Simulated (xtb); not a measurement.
# GFN1-xTB run of doublet C2H2AlF+, part 2 of 2

xtb 6.7.1.

## (3) A single-point energy at GFN1-xTB (ddCOSMO acetone)

Input file geo.gen:

```
6 C
 F Al C H
   1  1     -1.80867200     -1.83874800      1.25999800
   2  2     -0.76552500     -0.78621800      0.52986500
   3  3      0.90719900     -0.03164400     -0.03581200
   4  3     -0.17134300      0.73251800     -0.48058700
   5  4      1.94642600      0.21918200     -0.24628200
   6  4     -0.06608400      1.64091000     -1.07338200
```

Run with:

```sh
$ xtb geo.gen --scc --cosmo acetone --gfn 1 --chrg 1 --uhf 1 -P 1 > geo.out 2> xtb.err
```

The program printed:

```text
* xtb version 6.7.1
   ID    Z sym.   atoms
    1    9 F      1
    2   13 Al     2
    3    6 C      3, 4
    4    1 H      5, 6

           -------------------------------------------------
          |                Calculation Setup                |
           -------------------------------------------------

          program call               : xtb geo.gen --scc --cosmo acetone --gfn 1 --chrg 1 --uhf 1 -P 1
          coordinate file            : geo.gen
          omp threads                :                     1

           -------------------------------------------------
          |                 G F N 1 - x T B                 |
           -------------------------------------------------

      * Hamiltonian:
        H0-scaling (s, p, d)           1.850000    2.250000    2.000000
        zeta-weighting                 0.000000
      * Dispersion:
        s8                             2.400000
        a1                             0.630000
        a2                             5.000000
        s9                             0.000000
      * Repulsion:
        kExp                           1.500000
        rExp                           1.000000
      * Coulomb:
        alpha                          2.000000
        third order                    atomic
        anisotropic                    false
      * Halogen bond correction:
        rad-scale                      1.300000
        damping                        0.440000

      * Solvation model:               COSMO
        Solvent                        acetone
        Parameter file                 internal GFN1-xTB/ALPB+COSMO
        Dielectric constant                2.0700E+01
        Reference state                gsolv [1 M gas/solution]
        Free energy shift                  0.0000E+00 Eh       0.0000E+00 kcal/mol
        Temperature                        2.9815E+02 K
        Density                            7.9000E-01 kg/L
        Solvent mass                       5.8080E+01 g/mol
        vdW Radii scaling                  1.0000E+00
        Surface tension                    1.0000E-05 Eh       1.5569E+01 dyn/cm
        Grid points                               230 per atom

          ...................................................
          :                      SETUP                      :
          :.................................................:
          :  # basis functions                  26          :
          :  # atomic orbitals                  25          :
          :  # shells                           13          :
          :  # electrons                        19          :
          :  # halogen bonds                     0          :
          :  max. iterations                   250          :
          :  Hamiltonian                  GFN1-xTB          :
          :  restarted?                      false          :
          :  GBSA solvation                   true          :
          :  PC potential                    false          :
          :  electronic temp.          300.0000000     K    :
          :  accuracy                    1.0000000          :
          :  -> integral cutoff          0.2500000E+02      :
          :  -> integral neglect         0.1000000E-07      :
          :  -> SCF convergence          0.1000000E-05 Eh   :
          :  -> wf. convergence          0.2000000E-04 e    :
          :  Broyden damping             0.4000000          :
          :  net charge                          1          :
          :  unpaired electrons                  1          :
          ...................................................

 iter      E             dE          RMSdq      gap      omega  full diag
   1    -11.2740915 -0.112741E+02  0.782E+00    1.74       0.0  T
   2    -11.3300900 -0.559985E-01  0.439E+00    1.73       1.0  T
   3    -11.3258512  0.423874E-02  0.138E+00    1.95       1.0  T
   4    -11.3306959 -0.484467E-02  0.290E-01    1.71       1.0  T
   5    -11.3309841 -0.288261E-03  0.451E-02    1.78       1.0  T
   6    -11.3312716 -0.287482E-03  0.133E-02    1.77       3.1  T
   7    -11.3312100  0.616385E-04  0.422E-03    1.77       9.7  T
   8    -11.3311730  0.369574E-04  0.101E-03    1.78      40.6  T
   9    -11.3311870 -0.139472E-04  0.342E-04    1.78     119.3  T
  10    -11.3311828  0.416232E-05  0.263E-06    1.78   15504.8  T
  11    -11.3311828 -0.200918E-07  0.101E-07    1.78  100000.0  T
  12    -11.3311828  0.417382E-09  0.100E-07    1.78  100000.0  T

   *** convergence criteria satisfied after 12 iterations ***

         #    Occupation            Energy/Eh            Energy/eV
      -------------------------------------------------------------
         1        2.0000           -0.8735957             -23.7717
       ...           ...                  ...                  ...
         4        2.0000           -0.6143023             -16.7160
         5        2.0000           -0.5810570             -15.8114
         6        2.0000           -0.5764971             -15.6873
         7        2.0000           -0.5764728             -15.6866
         8        2.0000           -0.5315628             -14.4646
         9        2.0000           -0.5177877             -14.0897
        10        1.0000           -0.4464693             -12.1490 (HOMO)
        11                         -0.3812260             -10.3737 (LUMO)
        12                         -0.3381800              -9.2023
        13                         -0.1404371              -3.8215
        14                         -0.1370563              -3.7295
        15                         -0.1369284              -3.7260
       ...                                ...                  ...
        25                          0.9505169              25.8649
      -------------------------------------------------------------
                  HL-Gap            0.0652432 Eh            1.7754 eV
             Fermi-level           -0.4479881 Eh          -12.1904 eV

 SCC (total)                   0 d,  0 h,  0 min,  0.030 sec
 SCC setup                      ...        0 min,  0.000 sec (  0.994%)
 Dispersion                     ...        0 min,  0.000 sec (  0.086%)
 classical contributions        ...        0 min,  0.000 sec (  0.022%)
 integral evaluation            ...        0 min,  0.001 sec (  2.938%)
 iterations                     ...        0 min,  0.024 sec ( 80.928%)
 molecular gradient             ...        0 min,  0.003 sec (  9.683%)
 printout                       ...        0 min,  0.002 sec (  5.298%)

         :::::::::::::::::::::::::::::::::::::::::::::::::::::
         ::                     SUMMARY                     ::
         :::::::::::::::::::::::::::::::::::::::::::::::::::::
         :: total energy             -11.239281544068 Eh    ::
         :: w/o Gsasa/hb/shift       -11.229057405992 Eh    ::
         :: gradient norm              0.099319276609 Eh/a0 ::
         :: HOMO-LUMO gap              1.775359066044 eV    ::
         ::.................................................::
         :: SCC energy               -11.331182840900 Eh    ::
         :: -> electrostatic           0.150127777570 Eh    ::
         :: -> Gsolv                  -0.115039736157 Eh    ::
         ::    -> Gelec               -0.104815598081 Eh    ::
         ::    -> Gsasa               -0.010224138076 Eh    ::
         ::    -> Ghb                  0.000000000000 Eh    ::
         ::    -> Gshift               0.000000000000 Eh    ::
         :: repulsion energy           0.093227096995 Eh    ::
         :: dispersion energy         -0.001325800163 Eh    ::
         :: halogen bond corr.         0.000000000000 Eh    ::
         :: add. restraining           0.000000000000 Eh    ::
         :: total charge               1.000000000000 e     ::
         :::::::::::::::::::::::::::::::::::::::::::::::::::::

           -------------------------------------------------
          |                Property Printout                |
           -------------------------------------------------

    * Orbital Energies and Occupations

         #    Occupation            Energy/Eh            Energy/eV
      -------------------------------------------------------------
         1        2.0000           -0.8735957             -23.7717
         2        2.0000           -0.6960653             -18.9409
         3        2.0000           -0.6304091             -17.1543
         4        2.0000           -0.6143023             -16.7160
         5        2.0000           -0.5810570             -15.8114
         6        2.0000           -0.5764971             -15.6873
         7        2.0000           -0.5764728             -15.6866
         8        2.0000           -0.5315628             -14.4646
         9        2.0000           -0.5177877             -14.0897
        10        1.0000           -0.4464693             -12.1490 (HOMO)
        11                         -0.3812260             -10.3737 (LUMO)
        12                         -0.3381800              -9.2023
        13                         -0.1404371              -3.8215
        14                         -0.1370563              -3.7295
        15                         -0.1369284              -3.7260
        16                         -0.1288422              -3.5060
        17                         -0.1233974              -3.3578
        18                         -0.0779362              -2.1208
        19                         -0.0350229              -0.9530
        20                          0.1028458               2.7986
        21                          0.1326316               3.6091
       ...                                ...                  ...
        25                          0.9505169              25.8649
      -------------------------------------------------------------
                  HL-Gap            0.0652432 Eh            1.7754 eV
             Fermi-level           -0.4479881 Eh          -12.1904 eV

  Mulliken/CM5 charges         n(s)   n(p)   n(d)
     1     -0.25749 -0.24224   1.783  5.475  0.000
     2      0.82556  0.73891   1.021  0.820  0.333
     3      0.04933  0.03177   1.148  2.803  0.000
     4      0.05043  0.03301   1.147  2.802  0.000
     5      0.16587  0.21908   0.834  0.000  0.000
     6      0.16630  0.21947   0.834  0.000  0.000

Wiberg/Mayer (AO) data.
largest (>0.10) Wiberg bond orders for each atom

 ---------------------------------------------------------------------------
     #   Z sym  total        # sym  WBO       # sym  WBO       # sym  WBO
 ---------------------------------------------------------------------------
     1   9      1.294 --     2      1.172
     2  13      2.966 --     1      1.172     4      0.869     3      0.865
     3   6      3.809 --     4      1.959     5      0.898     2      0.865
     4   6      3.813 --     3      1.959     6      0.897     2      0.869
     5   1      0.967 --     3      0.898
     6   1      0.966 --     4      0.897
 ---------------------------------------------------------------------------

Topologies differ in total number of bonds
Writing topology from bond orders to xtbtopo.mol

 dipole moment from electron density (au)
     X       Y       Z
   0.1560   0.1343  -0.1221  total (Debye):    0.608

           -------------------------------------------------
          | TOTAL ENERGY              -11.239281544068 Eh   |
          | GRADIENT NORM               0.099319276609 Eh/α |
          | HOMO-LUMO GAP               1.775359066044 eV   |
           -------------------------------------------------

------------------------------------------------------------------------
------------------------------------------------------------------------
 total:
 * wall-time:     0 d,  0 h,  0 min,  0.034 sec
 *  cpu-time:     0 d,  0 h,  0 min,  0.034 sec
 * ratio c/w:     1.000 speedup
 SCF:
 * wall-time:     0 d,  0 h,  0 min,  0.030 sec
 *  cpu-time:     0 d,  0 h,  0 min,  0.030 sec
 * ratio c/w:     1.000 speedup
```

Standard error:

```text
normal termination of xtb
```

Wall time 0.046 s (1 thread of Arm Neoverse V1, shared host).

## (4) Outcome

What follows sums up all 2 parts.

Level: GFN1-xTB.

| quantity | value |
| --- | --- |
| gas phase: total energy | -11.12605 Eh |
| gas phase: HOMO energy (partly filled) | -17.39 eV |
| gas phase: LUMO energy | -15.54 eV |
| gas phase: dispersion energy | -3.48 kJ/mol |
| ddCOSMO, acetone: total energy | -11.23928 Eh |
| ddCOSMO, acetone: HOMO energy (partly filled) | -12.15 eV |
| ddCOSMO, acetone: LUMO energy | -10.37 eV |
| ddCOSMO, acetone: dispersion energy | -3.48 kJ/mol |
| ddCOSMO, acetone: solvent term in the energy | -302.0 kJ/mol |
| energy change from gas to solvent at fixed shape | -3.081 eV |

**Reading.** The solvent model (ddCOSMO, acetone) lowers the energy by 3.08 eV (−297 kJ/mol) at the same shape. Mulliken charges (ddCOSMO, acetone) run from -0.26 on F1 to +0.83 on Al2.
